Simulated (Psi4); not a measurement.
**CCSD/def2-SVP (core potential) run of C3H9Sb (trimethylantimony)**

What is the energy change on altering one bond length of C3H9Sb (trimethylantimony) at CCSD/def2-SVP (core potential)? The job is set up through an ASE script.

The calculation is run with Psi4 1.11.

3 further runs of the same task are left out: 3 set aside as unsound or not needed. Runs told in other sessions of the task aren't counted.

## Step 1: Starting point

C3H9Sb has 13 atoms, charge 0, and is taken as a singlet. As SMILES, `C[Sb](C)C`. The coordinates come from a PBE0-D4/def2-TZVP relaxation.

Bond lengths: C1–Sb2 2.157 Å, Sb2–C3 2.157 Å, Sb2–C4 2.157 Å, C1–H5 1.091 Å, C1–H6 1.091 Å, C1–H7 1.091 Å, C3–H8 1.091 Å, C3–H9 1.091 Å, C3–H10 1.091 Å, C4–H11 1.091 Å, C4–H12 1.091 Å, C4–H13 1.091 Å. Some angles: C1–Sb2–C3 94.6°, C1–Sb2–C4 94.6°, C3–Sb2–C4 94.6°, Sb2–C1–H5 109.7°, Sb2–C1–H6 110.0°, Sb2–C1–H7 109.7°, Sb2–C3–H8 110.0°, Sb2–C3–H9 109.7°, Sb2–C3–H10 109.7°, Sb2–C4–H11 109.7°.

## Step 2: The energy at CCSD/def2-SVP (core potential)

run_ase.py reads:

```python
import numpy as np
from ase.calculators.psi4 import Psi4
from ase import Atoms

atoms = Atoms(['C', 'Sb', 'C', 'C', 'H', 'H', 'H', 'H', 'H', 'H', 'H', 'H', 'H'], positions=[
    [-0.627060, 1.613630, -0.596750],
    [0.652600, -0.078480, -0.986730],
    [1.547960, -0.074710, 0.975700],
    [-0.846730, -1.547890, -0.491030],
    [-0.031480, 2.527050, -0.572700],
    [-1.133390, 1.486100, 0.361170],
    [-1.370260, 1.702910, -1.390050],
    [0.772940, 0.002250, 1.739680],
    [2.112440, -0.996110, 1.124100],
    [2.230910, 0.770880, 1.066340],
    [-0.382820, -2.531060, -0.402650],
    [-1.598280, -1.586820, -1.280530],
    [-1.326820, -1.287750, 0.453470],
])
calc = Psi4(atoms=atoms, method='ccsd', basis='def2-SVP', memory='2200MB', num_threads=1, charge=0, multiplicity=1, label='calc')
calc.psi4.set_options({'puream': True, 'e_convergence': 1e-09, 'd_convergence': 1e-08, 'scf_type': 'pk', 'num_frozen_docc': 7})
atoms.calc = calc

print(f'energy: {atoms.get_potential_energy():.6f} eV')
```

Launch:

```
$ python run_ase.py
```

calc.dat:

```text
[...]
    !!!  WARNING: ECP capability is in beta. Please check occupations closely.  !!!
[...]
  Running in c1 symmetry.
[...]
  Nuclear repulsion =  208.560504581022741
[...]
  Multiplicity = 1
[...]
  Nalpha       = 25
  Nbeta        = 25
[...]
    Number of basis functions: 113
[...]
   @RHF iter   1:  -357.77777841564131   -2.45467e+00   5.12016e-03 DIIS/ADIIS
[...]
   @RHF iter  11:  -357.99470207237817   -4.60432e-12   3.17504e-09 DIIS
[...]
    Orbital Energies [Eh]
    ---------------------
    Doubly Occupied:
       1A    -11.222911     2A    -11.222909     3A    -11.222884
       4A     -6.498842     5A     -4.569580     6A     -4.569580
       7A     -4.563348     8A     -1.602154     9A     -1.602153
      10A     -1.595004    11A     -1.595003    12A     -1.591096
      13A     -0.955089    14A     -0.909411    15A     -0.909404
      16A     -0.656289    17A     -0.576641    18A     -0.563447
      19A     -0.563424    20A     -0.546859    21A     -0.546840
      22A     -0.541455    23A     -0.403420    24A     -0.403411
      25A     -0.313754
[...]
  @RHF Final Energy:  -357.99470207237817
   => Energetics <=
    Nuclear Repulsion Energy =            208.5605045810227409
    One-Electron Energy =                -993.6206036926039360
    Two-Electron Energy =                 427.0653970392029919
    Total Energy =                       -357.9947020723781748
[...]
 Multipole Moments:
 ------------------------------------------------------------------------------------
     Multipole            Electronic (a.u.)      Nuclear  (a.u.)        Total (a.u.)
 ------------------------------------------------------------------------------------
 L = 1.  Multiply by 2.5417464519 to convert [e a0] to [Debye]
 Dipole X            :         17.0329340          -17.1751819           -0.1422479
 Dipole Y            :         -2.0482469            2.0652837            0.0170368
 Dipole Z            :        -25.7539638           25.9690968            0.2151329
 Magnitude           :                                                    0.2584703
[...]
      * MP2 total energy                      = -358.560664474829991
[...]
      * CCSD total energy                     = -358.619692980930097
```

The script printed:

```text
energy: -9758.538902 eV
```

Run time: 1.8 min. Hardware: 1 thread of Intel Xeon Platinum 8259CL at 2.50GHz (Skylake/Cascade Lake), shared host; peak memory 1.2 GiB.

## Step 3: The distorted shape at the same level

c3h9sb.xyz reads:

```xyz
13
C3H9Sb
C     -0.402168     1.834035    -0.671103
Sb     0.877492     0.141925    -1.061083
C      1.772852     0.145695     0.901347
C     -0.846730    -1.547890    -0.491030
H      0.193412     2.747455    -0.647053
H     -0.908498     1.706505     0.286817
H     -1.145368     1.923315    -1.464403
H      0.997832     0.222655     1.665327
H      2.337332    -0.775705     1.049747
H      2.455802     0.991285     0.991987
H     -0.382820    -2.531060    -0.402650
H     -1.598280    -1.586820    -1.280530
H     -1.326820    -1.287750     0.453470
```

run_ase.py reads:

```python
import numpy as np
from ase.calculators.psi4 import Psi4
from ase.io import read

mol = read('c3h9sb.xyz')
calc = Psi4(atoms=mol, method='ccsd', basis='def2-SVP', memory='2200MB', num_threads=1, charge=0, multiplicity=1, label='c3h9sb', reference='rhf')
calc.psi4.set_options({'puream': True, 'e_convergence': 1e-09, 'd_convergence': 1e-08, 'scf_type': 'pk', 'num_frozen_docc': 7})
mol.calc = calc

print(f'energy: {mol.get_potential_energy():.6f} eV')
```

Launch:

```
$ python run_ase.py
```

c3h9sb.dat:

```text
[...]
    !!!  WARNING: ECP capability is in beta. Please check occupations closely.  !!!
[...]
  Running in c1 symmetry.
[...]
  Nuclear repulsion =  201.123291944105205
[...]
  Multiplicity = 1
[...]
  Nalpha       = 25
  Nbeta        = 25
[...]
    Number of basis functions: 113
[...]
   @RHF iter   1:  -357.75044000346264   -2.72436e+00   5.15516e-03 DIIS/ADIIS
[...]
   @RHF iter  12:  -357.97802572653245   -2.72848e-12   5.20295e-09 DIIS
[...]
    Orbital Energies [Eh]
    ---------------------
    Doubly Occupied:
       1A    -11.230532     2A    -11.227182     3A    -11.227165
       4A     -6.508222     5A     -4.578690     6A     -4.578358
       7A     -4.572586     8A     -1.610205     9A     -1.609590
      10A     -1.603855    11A     -1.603051    12A     -1.599872
      13A     -0.946993    14A     -0.912558    15A     -0.895142
      16A     -0.653510    17A     -0.572519    18A     -0.566335
      19A     -0.555397    20A     -0.549677    21A     -0.540312
      22A     -0.538374    23A     -0.408929    24A     -0.375064
      25A     -0.313372
[...]
  @RHF Final Energy:  -357.97802572653245
   => Energetics <=
    Nuclear Repulsion Energy =            201.1232919441052047
    One-Electron Energy =                -978.6476567814985401
    Two-Electron Energy =                 419.5463391108609130
    Total Energy =                       -357.9780257265324508
[...]
 Multipole Moments:
 ------------------------------------------------------------------------------------
     Multipole            Electronic (a.u.)      Nuclear  (a.u.)        Total (a.u.)
 ------------------------------------------------------------------------------------
 L = 1.  Multiply by 2.5417464519 to convert [e a0] to [Debye]
 Dipole X            :         19.1082373          -19.0766273            0.0316100
 Dipole Y            :          0.0262542            0.2017756            0.2280298
 Dipole Z            :        -26.3965593           26.5977459            0.2011866
 Magnitude           :                                                    0.3057333
[...]
      * MP2 total energy                      = -358.544514848590381
[...]
      * CCSD total energy                     = -358.605162827125980
```

The script printed:

```text
energy: -9758.143516 eV
```

Wall time 1.9 min (1 thread of Intel Xeon Platinum 8259CL at 2.50GHz (Skylake/Cascade Lake), shared host); peak memory 1.2 GiB.

## Step 4: Outcome

At CCSD/def2-SVP (core potential), 7 core orbitals frozen:

```
                                                          quantity          value
                                         first shape: total energy  -358.61969 Eh
                  first shape: HOMO energy (Hartree–Fock orbitals)       -8.54 eV
                  first shape: LUMO energy (Hartree–Fock orbitals)        3.66 eV
                first shape: HOMO–LUMO gap (Hartree–Fock orbitals)       12.20 eV
          first shape: correlation energy (7 core orbitals frozen)     -625.0 mEh
                                        first shape: T1 diagnostic          0.009
                                     distorted shape: total energy  -358.60516 Eh
              distorted shape: HOMO energy (Hartree–Fock orbitals)       -8.53 eV
              distorted shape: LUMO energy (Hartree–Fock orbitals)        2.95 eV
            distorted shape: HOMO–LUMO gap (Hartree–Fock orbitals)       11.47 eV
      distorted shape: correlation energy (7 core orbitals frozen)     -627.1 mEh
                                    distorted shape: T1 diagnostic          0.010
energy change with the Sb2–C4 bond stretched from 2.157 to 2.481 Å       0.395 eV
```

What this shows: With the Sb2–C4 bond stretched from 2.157 to 2.481 Å the energy rises by 0.40 eV (9.1 kcal/mol). The first shape isn't relaxed at this level, so the change isn't measured from a minimum.
